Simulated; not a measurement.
# Re2Pd: one candidate structure

Where does Re2Pd go from the start given, fluorite type (Fm-3m, No. 225)?

Program: an electronic-structure code. Level of theory: DFT PBE, scalar-relativistic, plane waves, PAW. These are calculated values, not measurements.

**1. The system as given**

Symmetry: Fm-3m, No. 225, cubic system. The conventional cell has a = 5.520 Å, b = 5.520 Å, c = 5.520 Å, α = 90.00°, β = 90.00°, γ = 90.00°. Re (site symmetry -43m) has 4 Pd at 2.39 Å as nearest neighbours. Pd (site symmetry m-3m) has 8 Re at 2.39 Å as nearest neighbours.

Coordinates:

```
Re Pd
1.0
     0.00000    2.76020    2.76020
     2.76020    0.00000    2.76020
     2.76020    2.76020    0.00000
Re Pd
2 1
Cartesian
  1.3801 1.3801 1.3801
  4.1403 4.1403 4.1403
  0.0000 0.0000 0.0000
```

**2. Probe: one point at the start**

The input, input.yaml:

```yaml
crystal:
  lattice:
    - [0.0, 2.7601985326, 2.7601985326]
    - [2.7601985326, 0.0, 2.7601985326]
    - [2.7601985326, 2.7601985326, 0.0]
  atoms:
    - { symbol: Re, position: [0.25, 0.25, 0.25] }
    - { symbol: Re, position: [0.75, 0.75, 0.75] }
    - { symbol: Pd, position: [0.0, 0.0, 0.0] }
basis:
  ecutwfc: 420
kpoints:
  mp_grid: { grid: [6, 6, 6] }
hamiltonian:
  xc: pbe
scf:
  occupations: { method: gaussian, width: 0.1 }
  lower_state_search: "off"
output:
  forces: true
  stress: true
  eigenvalues: true
```

Run with:

```
dft run input.yaml --threads 1 --pin off --max-ram 2560MiB --backend cpu --events-out ev --progress --plain --runs-dir out
```

What it wrote (excerpt; [...] marks lines left out):

```text
[...]
SCF converged after 7 iterations
Free energy (F): -28702.770548 eV
[...]
E sigma→0 (E₀):  -28702.762036 eV
Entropy (-TS):   -0.017024 eV (-5.675 meV/atom)
Fermi energy:    24.857115 eV
[...]
--- Forces (eV/Å), atoms counted from 1 ---
  atom   1  Re     0.00000000    -0.00000000    -0.00000000
  atom   2  Re     0.00000000    -0.00000000     0.00000000
  atom   3  Pd    -0.00000000     0.00000000    -0.00000000
[...]
--- Stress (GPa, compression-positive) ---
       85.713854       0.000000       0.000000
       -0.000000      85.713854       0.000000
       -0.000000      -0.000000      85.713854
  P = ⅓ Tr σ = 85.7139 GPa (857.139 kbar)
--- Band table (eV; the first three rows and the last of 16) ---
[...]
```

It took 1.4 s on 1 thread of Arm Neoverse V1, shared host; peak memory 0.29 GiB.

The probe gives pressure 85.7 GPa, largest force 0.00 eV/Å, gap on this mesh none (metal). With stress or forces this large, a rough relaxation on a coarse mesh goes ahead of the careful one.

**3. Coarse relaxation**

Edit input.yaml of step 2 so:

```diff
@@ -22 +22,6 @@
   eigenvalues: true
+relax:
+  adjacent_minimum: "off"
+  f_tol: 0.04
+  max_steps: 70
+  cell: { stress_tol: 0.4 }
```

Run with:

```
dft run input.yaml --threads 1 --pin off --max-ram 2560MiB --backend cpu --events-out ev --progress --plain --runs-dir out
```

What it wrote:

```text
Warning: RAYON_NUM_THREADS=1 ignored (pool sized by the plan → 1); use --threads N
Engine: dft, aarch64-unknown-linux-gnu
Pseudopotentials: kind: paw
Pseudopotential: Re, paw, valence charge 15, recommended cutoff 420 eV (normal), Re.paw
Pseudopotential: Pd, paw, valence charge 18, recommended cutoff 420 eV (normal), Pd.paw
Functional definition: PBE
  parameter kappa = 0.804
  parameter beta = 0.06672455060314922
  exchange = pbe_x(kappa = kappa, mu = beta*pi^2/3)
  correlation = pbe_c(beta = beta)
Crystal: 3 atoms, lattice volume = 42.058 Å³
Basis set: ecut = 420 eV, 869 PW (Γ), exchange–correlation on 54×54×54 points (8 copies of the dense FFT grid, shifted against one another)
Bands: 29, of which v1, the nominal top of the filled ones, is band 24 counted from 1 (23 counted from 0)
Symmetry: 48 space group operations
Space group: Fm-3m (ITA 225), of the structure as read, at distance tolerance 3.5e-5 Å
k-points: 16 of 216
Non-local potential: Re, projectors of the file, l = 0: 3, l = 1: 2, l = 2: 2, l = 3: 1
Non-local potential: Pd, projectors of the file, l = 0: 2, l = 1: 2, l = 2: 2, l = 3: 1
PAW form: soft (Blöchl's): semilocal exchange-correlation on the pseudo side does not see the compensation charge
PAW one-centre angular grid: Re, 590 points (default); XC on 64 Gauss nodes
PAW one-centre angular grid: Pd, 590 points (default); XC on 64 Gauss nodes
Initial density: superposition of atomic densities (neutral atoms: chi_scale 0, normalization atom), corrected by the library's trained network
Initial wavefunctions: pseudopotential atomic-orbital guess
Functional: x = pbe(κ = 0.804, μ = 0.2195149727645171), c = pbe(β = 0.06672455060314922)
SCF iter   1: F=—  HF=-28702.835001 eV  |F-HF|=—  |Δ(HF+E_count)|=         —  Δρ=2.55e-2  dr2=3.98e-1  ethr=1.77e-3  ⟨swp⟩=5.6  Hψ=1890  notcnv=0
preconditioner: auto → Kerker (q_TF=auto, 2.789 Å⁻¹)  [metal: Δε(μ)=0.064 eV  Ē_g=6.677 eV  σ=0.100 eV  W_gap=0.34  n_scr=14 (ndim 8)  ℏωp=28.1 eV  f_vac=0.000  D(μ)=3.89/eV (n_scr^D=58)]
SCF iter   2: F=—  HF=-28702.783208 eV  |F-HF|=—  |Δ(HF+E_count)|=   5.18e-2  Δρ=9.96e-3  dr2=7.23e-2  ethr=8.29e-4  ⟨swp⟩=1.9  Hψ=640  notcnv=0  defer=5
SCF iter   3: F=—  HF=-28702.771504 eV  |F-HF|=—  |Δ(HF+E_count)|=   1.17e-2  Δρ=2.52e-3  dr2=3.29e-3  ethr=1.51e-4  ⟨swp⟩=1.7  Hψ=496  notcnv=0  defer=5
SCF iter   4: F=—  HF=-28702.770619 eV  |F-HF|=—  |Δ(HF+E_count)|=   8.85e-4  Δρ=5.03e-4  dr2=2.01e-4  ethr=6.86e-6  ⟨swp⟩=2.1  Hψ=642  notcnv=0  defer=5
SCF iter   5: F=—  HF=-28702.770560 eV  |F-HF|=—  |Δ(HF+E_count)|=   5.94e-5  Δρ=1.54e-4  dr2=1.22e-5  ethr=4.19e-7  ⟨swp⟩=2.0  Hψ=631  notcnv=0  defer=5
SCF iter   6: F=—  HF=-28702.770548 eV  |F-HF|=—  |Δ(HF+E_count)|=   1.17e-5  Δρ=4.23e-5  dr2=1.05e-6  ethr=2.54e-8  ⟨swp⟩=2.2  Hψ=609  notcnv=0  defer=5
SCF iter   7: F=-28702.770548 eV  HF=-28702.770548 eV  |F-HF|=5.56e-9  |Δ(HF+E_count)|=   1.16e-7  Δρ=1.14e-5  dr2=4.66e-8  ethr=2.08e-10  ⟨swp⟩=7.5  Hψ=1977  notcnv=0
SCF 1 converged in 7 iterations: F = -28702.770548 eV  dr2 = 4.66e-8
relax step   1: F+E_penalty+E_count = -28702.77054812 eV  Δ(F+E_penalty+E_count) = +0.000e0 eV  max|allowed force component| = 1.426e-17 eV/Å  Δτ_max = 0.0000 Å  P = +85.714 GPa  Ω = 42.058 Å³  (7 SCF iters, dr2 threshold 1.00e-7 eV, accepted)
Crystal: 3 atoms, lattice volume = 48.514 Å³
Basis set: ecut = 420 eV, 941 PW (Γ), exchange–correlation on 54×54×54 points (8 copies of the dense FFT grid, shifted against one another)
Initial density: handed on by an earlier stage of this run
Initial wavefunctions: those handed on with the density
iter 1 solved again at ethr=2.56e-3 eV; its pass at ethr=3.10e-3 eV (dr2=1.23e0 eV) is discarded
SCF iter   1: F=—  HF=-28704.992996 eV  |F-HF|=—  |Δ(HF+E_count)|=         —  Δρ=3.72e-2  dr2=1.23e0  ethr=2.56e-3  ⟨swp⟩=1.0  Hψ=2206  notcnv=0
preconditioner: auto → Kerker (q_TF=auto, 2.723 Å⁻¹)  [metal: Δε(μ)=0.038 eV  Ē_g=5.764 eV  σ=0.100 eV  W_gap=0.21  n_scr=14 (ndim 8)  ℏωp=26.1 eV  f_vac=0.000  D(μ)=5.04/eV (n_scr^D=58)]
SCF iter   2: F=—  HF=-28704.835871 eV  |F-HF|=—  |Δ(HF+E_count)|=   1.57e-1  Δρ=1.76e-2  dr2=2.91e-1  ethr=2.56e-3  ⟨swp⟩=1.9  Hψ=511  notcnv=0
SCF iter   3: F=—  HF=-28704.783635 eV  |F-HF|=—  |Δ(HF+E_count)|=   5.22e-2  Δρ=3.64e-3  dr2=5.80e-3  ethr=6.06e-4  ⟨swp⟩=1.8  Hψ=622  notcnv=0  defer=5
SCF iter   4: F=—  HF=-28704.782279 eV  |F-HF|=—  |Δ(HF+E_count)|=   1.36e-3  Δρ=7.36e-4  dr2=3.83e-4  ethr=1.21e-5  ⟨swp⟩=2.2  Hψ=683  notcnv=0  defer=5
SCF iter   5: F=—  HF=-28704.782200 eV  |F-HF|=—  |Δ(HF+E_count)|=   7.93e-5  Δρ=1.56e-4  dr2=1.13e-5  ethr=7.98e-7  ⟨swp⟩=2.3  Hψ=675  notcnv=0  defer=5
SCF iter   6: F=—  HF=-28704.782204 eV  |F-HF|=—  |Δ(HF+E_count)|=   3.89e-6  Δρ=4.27e-5  dr2=1.53e-6  ethr=2.36e-8  ⟨swp⟩=2.2  Hψ=644  notcnv=0  defer=5
SCF iter   7: F=-28704.782204 eV  HF=-28704.782204 eV  |F-HF|=1.03e-7  |Δ(HF+E_count)|=   1.12e-7  Δρ=1.96e-5  dr2=2.76e-7  ethr=6.25e-10  ⟨swp⟩=6.6  Hψ=1812  notcnv=0
SCF 2 converged in 7 iterations: F = -28704.782204 eV  dr2 = 2.76e-7
relax step   2: F+E_penalty+E_count = -28704.78220367 eV  Δ(F+E_penalty+E_count) = -2.012e0 eV  max|allowed force component| = 2.930e-17 eV/Å  Δτ_max = 0.0000 Å  P = +21.856 GPa  Ω = 48.514 Å³  energy of the carried Pulay correction = -6.568e-3 eV  (7 SCF iters, dr2 threshold 3.00e-7 eV, accepted)
Crystal: 3 atoms, lattice volume = 51.199 Å³
Basis set: ecut = 420 eV, 965 PW (Γ), exchange–correlation on 54×54×54 points (8 copies of the dense FFT grid, shifted against one another)
iter 1 solved again at ethr=4.22e-4 eV; its pass at ethr=3.10e-3 eV (dr2=2.03e-1 eV) is discarded
SCF iter   1: F=—  HF=-28705.034853 eV  |F-HF|=—  |Δ(HF+E_count)|=         —  Δρ=1.48e-2  dr2=2.03e-1  ethr=4.22e-4  ⟨swp⟩=1.0  Hψ=2061  notcnv=0
preconditioner: auto → Kerker (q_TF=auto, 2.699 Å⁻¹)  [metal: Δε(μ)=0.029 eV  Ē_g=5.250 eV  σ=0.100 eV  W_gap=0.16  n_scr=14 (ndim 8)  ℏωp=25.4 eV  f_vac=0.001  D(μ)=5.52/eV (n_scr^D=64)]
SCF iter   2: F=—  HF=-28705.012824 eV  |F-HF|=—  |Δ(HF+E_count)|=   2.20e-2  Δρ=6.79e-3  dr2=4.70e-2  ethr=4.22e-4  ⟨swp⟩=1.0  Hψ=464  notcnv=0
SCF iter   3: F=—  HF=-28705.005316 eV  |F-HF|=—  |Δ(HF+E_count)|=   7.51e-3  Δρ=1.45e-3  dr2=1.62e-3  ethr=9.80e-5  ⟨swp⟩=1.2  Hψ=467  notcnv=0
SCF iter   4: F=—  HF=-28705.005052 eV  |F-HF|=—  |Δ(HF+E_count)|=   2.64e-4  Δρ=2.83e-4  dr2=3.59e-5  ethr=3.37e-6  ⟨swp⟩=2.0  Hψ=582  notcnv=0
SCF iter   5: F=—  HF=-28705.005051 eV  |F-HF|=—  |Δ(HF+E_count)|=   1.21e-6  Δρ=6.17e-5  dr2=3.13e-6  ethr=7.47e-8  ⟨swp⟩=2.2  Hψ=701  notcnv=0
SCF iter   6: F=—  HF=-28705.005051 eV  |F-HF|=—  |Δ(HF+E_count)|=   3.34e-7  Δρ=2.14e-5  dr2=4.23e-7  ethr=6.25e-10  ⟨swp⟩=5.9  Hψ=1907  notcnv=0
SCF iter   7: F=-28705.005050 eV  HF=-28705.005050 eV  |F-HF|=2.05e-9  |Δ(HF+E_count)|=   3.48e-8  Δρ=7.00e-6  dr2=3.91e-8  ethr=6.25e-10  ⟨swp⟩=4.0  Hψ=1437  notcnv=0
SCF 3 converged in 7 iterations: F = -28705.005050 eV  dr2 = 3.91e-8
relax step   3: F+E_penalty+E_count = -28705.00505048 eV  Δ(F+E_penalty+E_count) = -2.228e-1 eV  max|allowed force component| = 2.891e-17 eV/Å  Δτ_max = 0.0000 Å  P = +5.774 GPa  Ω = 51.199 Å³  energy of the carried Pulay correction = -9.034e-3 eV  (7 SCF iters, dr2 threshold 3.00e-7 eV, accepted)
Crystal: 3 atoms, lattice volume = 52.495 Å³
iter 1 solved again at ethr=9.25e-5 eV; its pass at ethr=3.10e-3 eV (dr2=4.44e-2 eV) is discarded
SCF iter   1: F=—  HF=-28705.030873 eV  |F-HF|=—  |Δ(HF+E_count)|=         —  Δρ=6.94e-3  dr2=4.56e-2  ethr=9.25e-5  ⟨swp⟩=1.0  Hψ=2040  notcnv=0
preconditioner: auto → Kerker (q_TF=auto, 2.688 Å⁻¹)  [metal: Δε(μ)=0.042 eV  Ē_g=5.046 eV  σ=0.100 eV  W_gap=0.23  n_scr=14 (ndim 8)  ℏωp=25.1 eV  f_vac=0.002  D(μ)=5.69/eV (n_scr^D=64)]
SCF iter   2: F=—  HF=-28705.026184 eV  |F-HF|=—  |Δ(HF+E_count)|=   4.69e-3  Δρ=3.18e-3  dr2=1.06e-2  ethr=9.25e-5  ⟨swp⟩=1.0  Hψ=464  notcnv=0
SCF iter   3: F=—  HF=-28705.024565 eV  |F-HF|=—  |Δ(HF+E_count)|=   1.62e-3  Δρ=6.84e-4  dr2=4.03e-4  ethr=2.21e-5  ⟨swp⟩=1.2  Hψ=467  notcnv=0
SCF iter   4: F=—  HF=-28705.024498 eV  |F-HF|=—  |Δ(HF+E_count)|=   6.64e-5  Δρ=1.32e-4  dr2=7.74e-6  ethr=8.40e-7  ⟨swp⟩=2.0  Hψ=572  notcnv=0
SCF iter   5: F=—  HF=-28705.024497 eV  |F-HF|=—  |Δ(HF+E_count)|=   1.76e-6  Δρ=2.85e-5  dr2=7.03e-7  ethr=1.61e-8  ⟨swp⟩=2.2  Hψ=700  notcnv=0
SCF iter   6: F=-28705.024497 eV  HF=-28705.024497 eV  |F-HF|=2.85e-8  |Δ(HF+E_count)|=   6.88e-8  Δρ=9.77e-6  dr2=9.27e-8  ethr=6.25e-10  ⟨swp⟩=4.4  Hψ=1569  notcnv=0
SCF 4 converged in 6 iterations: F = -28705.024497 eV  dr2 = 9.27e-8
relax step   4: F+E_penalty+E_count = -28705.02449653 eV  Δ(F+E_penalty+E_count) = -1.945e-2 eV  max|allowed force component| = 4.934e-17 eV/Å  Δτ_max = 0.0000 Å  P = -0.546 GPa  Ω = 52.495 Å³  energy of the carried Pulay correction = -1.017e-2 eV  (6 SCF iters, dr2 threshold 3.00e-7 eV, accepted)
Crystal: 3 atoms, lattice volume = 52.376 Å³
iter 1 solved again at ethr=7.31e-7 eV; its pass at ethr=3.10e-3 eV (dr2=3.51e-4 eV) is discarded
SCF iter   1: F=—  HF=-28705.024858 eV  |F-HF|=—  |Δ(HF+E_count)|=         —  Δρ=6.39e-4  dr2=3.83e-4  ethr=7.31e-7  ⟨swp⟩=1.1  Hψ=1608  notcnv=0
preconditioner: auto → Kerker (q_TF=auto, 2.689 Å⁻¹)  [metal: Δε(μ)=0.039 eV  Ē_g=5.021 eV  σ=0.100 eV  W_gap=0.21  n_scr=14 (ndim 8)  ℏωp=25.1 eV  f_vac=0.001  D(μ)=5.78/eV (n_scr^D=64)]
SCF iter   2: F=—  HF=-28705.024823 eV  |F-HF|=—  |Δ(HF+E_count)|=   3.59e-5  Δρ=2.96e-4  dr2=9.09e-5  ethr=7.31e-7  ⟨swp⟩=1.0  Hψ=464  notcnv=0
SCF iter   3: F=—  HF=-28705.024802 eV  |F-HF|=—  |Δ(HF+E_count)|=   2.01e-5  Δρ=6.33e-5  dr2=3.57e-6  ethr=1.89e-7  ⟨swp⟩=1.2  Hψ=467  notcnv=0
iter 4 did not close the SCF: its close was put off for the readings that it lacked (scf_convergence_deferred on its scf_iter line)
SCF iter   4: F=-28705.024802 eV  HF=-28705.024802 eV  |F-HF|=1.95e-8  |Δ(HF+E_count)|=   5.81e-7  Δρ=1.15e-5  dr2=5.06e-8  ethr=7.44e-9  ⟨swp⟩=2.1  Hψ=583  notcnv=0
iter 5 did not close the SCF: its close was put off for the readings that it lacked (scf_convergence_deferred on its scf_iter line)
SCF iter   5: F=-28705.024802 eV  HF=-28705.024802 eV  |F-HF|=2.40e-9  |Δ(HF+E_count)|=   3.87e-9  Δρ=2.24e-6  dr2=3.87e-9  ethr=1.06e-10  ⟨swp⟩=2.1  Hψ=684  notcnv=0
SCF iter   6: F=-28705.024802 eV  HF=-28705.024802 eV  |F-HF|=9.46e-11  |Δ(HF+E_count)|=  3.78e-10  Δρ=5.84e-7  dr2=3.12e-10  ethr=8.07e-12  ⟨swp⟩=1.2  Hψ=1130  notcnv=0
SCF 5 converged in 6 iterations: F = -28705.024802 eV  dr2 = 3.12e-10
relax step   5: F+E_penalty+E_count = -28705.02480191 eV  Δ(F+E_penalty+E_count) = -3.054e-4 eV  max|allowed force component| = 3.084e-17 eV/Å  Δτ_max = 0.0000 Å  P = -0.002 GPa  Ω = 52.376 Å³  energy of the carried Pulay correction = -1.007e-2 eV  (6 SCF iters, dr2 threshold 3.00e-7 eV, accepted)
Basis set: ecut = 420 eV, 965 PW (Γ), exchange–correlation on 60×60×60 points (8 copies of the dense FFT grid, shifted against one another)
Initial wavefunctions: pseudopotential atomic-orbital guess (no wavefunctions were taken with the density)
iter 1 solved again at ethr=7.63e-8 eV; its pass at ethr=3.10e-3 eV (dr2=3.66e-5 eV) is discarded
SCF iter   1: F=—  HF=-28705.039117 eV  |F-HF|=—  |Δ(HF+E_count)|=         —  Δρ=6.42e-4  dr2=2.45e-5  ethr=7.63e-8  ⟨swp⟩=3.6  Hψ=3006  notcnv=0
preconditioner: auto → Kerker (q_TF=auto, 2.689 Å⁻¹)  [metal: Δε(μ)=0.040 eV  Ē_g=5.024 eV  σ=0.100 eV  W_gap=0.22  n_scr=14 (ndim 8)  ℏωp=25.1 eV  f_vac=0.001  D(μ)=5.77/eV (n_scr^D=64)]
SCF iter   2: F=—  HF=-28705.039222 eV  |F-HF|=—  |Δ(HF+E_count)|=   1.04e-4  Δρ=3.32e-4  dr2=6.03e-6  ethr=5.10e-8  ⟨swp⟩=2.6  Hψ=786  notcnv=0
SCF iter   3: F=—  HF=-28705.039270 eV  |F-HF|=—  |Δ(HF+E_count)|=   4.88e-5  Δρ=5.41e-5  dr2=2.89e-7  ethr=1.26e-8  ⟨swp⟩=2.0  Hψ=812  notcnv=0
SCF iter   4: F=—  HF=-28705.039263 eV  |F-HF|=—  |Δ(HF+E_count)|=   7.37e-6  Δρ=5.35e-6  dr2=6.27e-9  ethr=6.01e-10  ⟨swp⟩=2.0  Hψ=624  notcnv=0
iter 5 did not close the SCF: its close was put off for the readings that it lacked (scf_convergence_deferred on its scf_iter line)
SCF iter   5: F=-28705.039263 eV  HF=-28705.039263 eV  |F-HF|=2.18e-11  |Δ(HF+E_count)|=   2.56e-9  Δρ=5.38e-7  dr2=9.06e-11  ethr=1.31e-11  ⟨swp⟩=2.3  Hψ=698  notcnv=0
SCF iter   6: F=-28705.039263 eV  HF=-28705.039263 eV  |F-HF|=1.46e-11  |Δ(HF+E_count)|=  4.00e-11  Δρ=9.76e-8  dr2=2.99e-12  ethr=1.00e-12  ⟨swp⟩=2.3  Hψ=1375  notcnv=0
SCF 6 converged in 6 iterations: F = -28705.039263 eV  dr2 = 2.99e-12
relax step   6: F+E_penalty+E_count = -28705.03926301 eV  Δ(F+E_penalty+E_count) = -1.446e-2 eV  max|allowed force component| = 3.508e-17 eV/Å  Δτ_max = 0.0000 Å  P = +0.367 GPa  Ω = 52.376 Å³  stress off target by 3.67e-1 GPa  SCF on the basis re-selected at this cell (its energy is not comparable with the rows above)  (6 SCF iters)
basis re-selected at this cell: Δ(F+E_penalty+E_count) = -1.446e-2 eV, ΔP = +0.369 GPa vs the last step (what re-selecting the basis moved, of the pressure what is left beyond the Pulay correction that the steps carried, after the strain that the cell walked since its last selection, with what the two solves' SCF thresholds leave and, on support functions, any second-order correction that the steps lacked; it is no measure of the basis error at this ecutwfc). The dense FFT grid was sized anew with the basis: this SCF ran on 30×30×30 points, the steps before it on 27×27×27, so part of this shift can come from that change (see relax.cell in the input reference). This SCF's stress stands 3.67e-1 GPa from its target on what of the cell is left free (relax.cell.stress_tol is 4.00e-1 GPa) and its largest allowed force component is 3.51e-17 eV/Å (relax.f_tol is 4.00e-2 eV/Å): within both
SCF converged after 6 iterations
Free energy (F): -28705.039263 eV
Harris-Foulkes:  -28705.039263 eV  (|F-HF|=1.46e-11)
Internal energy: -28705.010423 eV  (E = F + TS)
E sigma→0 (E₀):  -28705.024843 eV
Entropy (-TS):   -0.028840 eV (-9.613 meV/atom)
Fermi energy:    19.011350 eV
--- Per-component energies (eV) ---
  E_band       = -479.572119
  E_kinetic    = 1586.153447
  E_local      = -4289.935310  (includes V_loc(G=0)·N_el)
  E_nonlocal   = 316.160523
  E_hartree    = 1668.548849
  E_xc         = -972.365862
  E_vxc        = -814.449796  (∫ρ·V_xc dr)
  E_paw        = -21067.324514  (= ΣΔE_a)
  E_vpaw       = -614.598697  (= ΣTr[D̂ρ^β])
  E_aug_tail   = -0.000001  (compensation charges beyond the density's cutoff)
  E_ewald      = -5946.247554
  E_smearing   = -0.028840  (= −TS)
  E_closure    = 0.000000  (closes the sum)
  Σ components = -28705.039263   (vs F -28705.039263, Δ=0.00e0)
--- Forces (eV/Å), atoms counted from 1 ---
  atom   1  Re     0.00000000     0.00000000    -0.00000000
  atom   2  Re    -0.00000000    -0.00000000     0.00000000
  atom   3  Pd    -0.00000000     0.00000000    -0.00000000
  max |Σ_I F_I| component: 3.24e-17 eV/Å
--- Stress (GPa, compression-positive) ---
        0.367164       0.000000      -0.000000
        0.000000       0.367164       0.000000
       -0.000000       0.000000       0.367164
  P = ⅓ Tr σ = 0.3672 GPa (3.672 kbar)
--- Band table (eV; the first three rows and the last of 16) ---
  k-point 0: bands = ["-66.8630", "-61.2030", "-61.1637", "-32.5887", "-32.5887", "-32.5887", "-23.1695", "-23.1695", "-23.1695", "-22.9173", "-22.9173", "-22.9173", "10.4755", "13.1255", "13.1255", "14.2433", "14.2433", "14.2433", "15.4853", "15.4853", "15.4853", "18.1515", "18.1515", "20.8227", "20.8227", "20.8227", "21.9929", "21.9929", "26.8636"]
  k-point 1: bands = ["-66.8628", "-61.2006", "-61.1664", "-32.5893", "-32.5893", "-32.5884", "-23.1527", "-23.1527", "-23.1500", "-22.9409", "-22.9342", "-22.9342", "10.9451", "13.3156", "13.3156", "13.9669", "14.1202", "14.1202", "15.6854", "15.7959", "15.7959", "18.1394", "18.1394", "20.0221", "20.3722", "20.3722", "21.4722", "21.4722", "24.9300"]
  k-point 2: bands = ["-66.8625", "-61.1938", "-61.1739", "-32.5904", "-32.5904", "-32.5875", "-23.1068", "-23.1068", "-23.1041", "-22.9948", "-22.9800", "-22.9800", "12.1485", "13.7716", "13.7716", "13.8252", "13.9313", "13.9313", "15.4157", "16.4547", "16.4547", "18.1334", "18.1334", "18.8424", "19.3803", "19.3803", "20.5171", "20.5171", "21.9952"]
  k-point 15: bands = ["-66.8620", "-61.1876", "-61.1807", "-32.5937", "-32.5909", "-32.5854", "-23.2199", "-23.1872", "-23.1095", "-22.9734", "-22.8976", "-22.8837", "12.8078", "13.1523", "13.4038", "13.9330", "14.5731", "15.1135", "15.1538", "16.4035", "17.0354", "17.9090", "18.2838", "19.2521", "19.5661", "19.6699", "20.0817", "20.7403", "21.2167"]
--- Relaxed structure (5 steps of the walk, 5 accepted, 1 SCFs on fresh bases) ---
  F+E_penalty+E_count = -28705.03926301 eV   max|allowed force component| = 3.508e-17 eV/Å   (the final SCF, on the basis selected at the relaxed cell)
  cell:  # Å, volume = 52.3762 Å³
    - [-1.6814727478831563e-33, 2.969623968876126, 2.969623968876126]
    - [2.969623968876126, -1.7706418044036056e-33, 2.969623968876126]
    - [2.969623968876126, 2.969623968876126, 1.4012273090462867e-34]
  atoms:
    - { symbol: Re, position: [0.25, 0.25, 0.25] }
    - { symbol: Re, position: [0.75, 0.75, 0.75] }
    - { symbol: Pd, position: [-4.100230653438869e-34, 4.060255363584175e-34, 3.054740544341395e-34] }
```

It took 8.6 s on 1 thread of Arm Neoverse V1, shared host; peak memory 0.32 GiB.

Step by step:

```
step  E - E(step 1) (eV/cell)  largest force component (eV/Å)  pressure (GPa)  volume (Å³)
   1                   0.0000                          0.0000           85.71        42.06
   2                  -2.0117                          0.0000           21.86        48.51
   3                  -2.2345                          0.0000            5.77        51.20
   4                  -2.2539                          0.0000           -0.55        52.49
   5                  -2.2543                          0.0000            0.00        52.38
   6                  -2.2687                          0.0000            0.37        52.38
```

Step 1 is the start. Step 6 repeats the geometry before it on a plane-wave basis chosen anew for that cell, so its energy need not be comparable with the rows above.

Lengths and angles in the start's conventional setting:

|  | before | after | change |
| --- | --- | --- | --- |
| a (Å) | 5.520 | 5.939 | +7.6 % |
| b (Å) | 5.520 | 5.939 | +7.6 % |
| c (Å) | 5.520 | 5.939 | +7.6 % |
| volume (Å³/atom) | 14.02 | 17.46 | +24.5 % |
| shortest distance (Å) | 2.390 | 2.572 | +7.6 % |
| space group (0.01 Å) | Fm-3m | Fm-3m | same |

The run keeps the 48 symmetry operations of the start, so it could not have lowered the symmetry.

(Part 1 of 2 ends here.)
